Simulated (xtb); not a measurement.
# CuCIO (Cu(CO)I): GFN2-xTB (GBSA methanol, surface grid extreme)

Aim: a geometry optimisation of CuCIO (Cu(CO)I). 

Program for the calculation: xtb 6.7.1.

1 further run of the same task is left out (set aside as unsound or not needed).

## Step 1: The molecule

The species is CuCIO (4 atoms), meant as a singlet with charge 0. As SMILES, `[O+]#[C-]->[Cu][I]`. Geometry: optimised at GFN2-xTB. The run starts from this shape.

Bond lengths: Cu1–C2 1.790 Å, C2–O3 1.137 Å, Cu1–I4 2.414 Å. Angles: Cu1–C2–O3 179.8°, C2–Cu1–I4 179.8°.

## Step 2: A structure relaxation at GFN2-xTB (GBSA methanol, surface grid extreme)

detailed.inp

```
$gbsa
   gbsagrid=extreme
$end
```

geom.xyz

```xyz
4

Cu    -0.003095     0.004284    -0.575409
C      0.003794    -0.005180     1.214268
O      0.012550    -0.008884     2.350874
I     -0.013249     0.009791    -2.989732
```

Started as:

```sh
$ xtb geom.xyz --chrg 0 --input detailed.inp -o --gbsa methanol --gfn 2 > out.txt 2> xtb.err
```

Standard output:

```text
* xtb version 6.7.1
[...]
      * Solvation model:               GBSA
        Solvent                        methanol
[...]
        Solvent mass                       3.2040E+01 g/mol
[...]
          :  # basis functions                  28          :
[...]
          :  # electrons                        28          :
[...]
          :  Hamiltonian                  GFN2-xTB          :
[...]
          :  net charge                          0          :
          :  unpaired electrons                  0          :
[...]
   *** convergence criteria satisfied after 15 iterations ***
[...]
   *** GEOMETRY OPTIMIZATION CONVERGED AFTER 6 ITERATIONS ***
[...]
   *** convergence criteria satisfied after 3 iterations ***
[...]
         ::                     SUMMARY                     ::
         :::::::::::::::::::::::::::::::::::::::::::::::::::::
         :: total energy             -13.940655239057 Eh    ::
         :: total w/o Gsasa/hb       -13.933415214264 Eh    ::
         :: gradient norm              0.000131362538 Eh/a0 ::
         :: HOMO-LUMO gap              1.999925319535 eV    ::
         ::.................................................::
         :: SCC energy               -14.024810414984 Eh    ::
         :: -> isotropic ES            0.029004893799 Eh    ::
         :: -> anisotropic ES          0.002207536271 Eh    ::
         :: -> anisotropic XC         -0.027938655171 Eh    ::
         :: -> dispersion             -0.002370018493 Eh    ::
         :: -> Gsolv                  -0.012945563368 Eh    ::
         ::    -> Gelec               -0.005705538575 Eh    ::
         ::    -> Gsasa               -0.009799746388 Eh    ::
         ::    -> Ghb                 -0.000797207927 Eh    ::
         ::    -> Gshift               0.003356929523 Eh    ::
[...]
        14        2.0000           -0.4031133             -10.9693 (HOMO)
        15                         -0.3296174              -8.9693 (LUMO)
[...]
     #   Z          covCN         q      C6AA      α(0)
     1  29 Cu       1.745     0.156   146.858    27.594
     2   6 C        1.737     0.196    26.635     8.349
     3   8 O        0.856    -0.019    15.369     5.256
     4  53 I        0.863    -0.333   397.100    34.400
[...]
     #   Z sym  total        # sym  WBO       # sym  WBO       # sym  WBO
 ---------------------------------------------------------------------------
     1  29 Cu   2.233 --     2 C    1.107     4 I    0.929     3 O    0.196
     2   6 C    3.585 --     3 O    2.423     1 Cu   1.107
     3   8 O    2.619 --     2 C    2.423     1 Cu   0.196
     4  53 I    0.984 --     1 Cu   0.929
 ---------------------------------------------------------------------------
[...]
molecular dipole:
                 x           y           z       tot (Debye)
 q only:        0.009      -0.007       2.099
   full:        0.014      -0.009       3.484       8.855
molecular quadrupole (traceless):
[...]
          | TOTAL ENERGY              -13.940655239057 Eh   |
          | GRADIENT NORM               0.000131362538 Eh/α |
          | HOMO-LUMO GAP               1.999925319535 eV   |
           -------------------------------------------------
[...]
```

Standard error:

```text
normal termination of xtb
```

It also wrote xtbopt.xyz:

```text
4
 energy: -13.940655239057 gnorm: 0.000131362538 xtb: 6.7.1
Cu          -0.00388401116047        0.00399201321478       -0.57570181975549
C            0.00474856834418       -0.00459379242925        1.23044182605375
O            0.01266014915773       -0.00944266706603        2.36179855330285
I           -0.01352470634144        0.01005544628051       -3.01653755960112
```

Run time: 0.033 s. Hardware: 1 thread of AMD EPYC 9R45 (Zen 5), shared host.

Step by step:

```csv
step,energy from the first frame kept (eV)
0,0.0000
1,0.0003
2,-0.0049
3,-0.0052
4,-0.0055
5,-0.0055
```

After the run. Bond lengths: Cu1–C2 1.806 Å, C2–O3 1.131 Å, Cu1–I4 2.441 Å. Angles: Cu1–C2–O3 179.9°, C2–Cu1–I4 179.9°.

## Step 3: What came out

At GFN2-xTB (GBSA methanol, surface grid extreme):

```
                      quantity         value
       total energy at the end  -13.94066 Eh
                 dipole moment        8.86 D
                   HOMO energy     -10.97 eV
                   LUMO energy      -8.97 eV
                 HOMO–LUMO gap       2.00 eV
             dispersion energy  -6.22 kJ/mol
    solvent term in the energy  -34.0 kJ/mol
mean polarisability (D4 model)    75.6 bohr³
```

What this shows: At the final geometry: Bond lengths: Cu1–C2 1.806 Å, C2–O3 1.131 Å, Cu1–I4 2.441 Å. Angles: Cu1–C2–O3 179.9°, C2–Cu1–I4 179.9°. The optimisation took 6 steps and changed the energy by -0.005 eV.
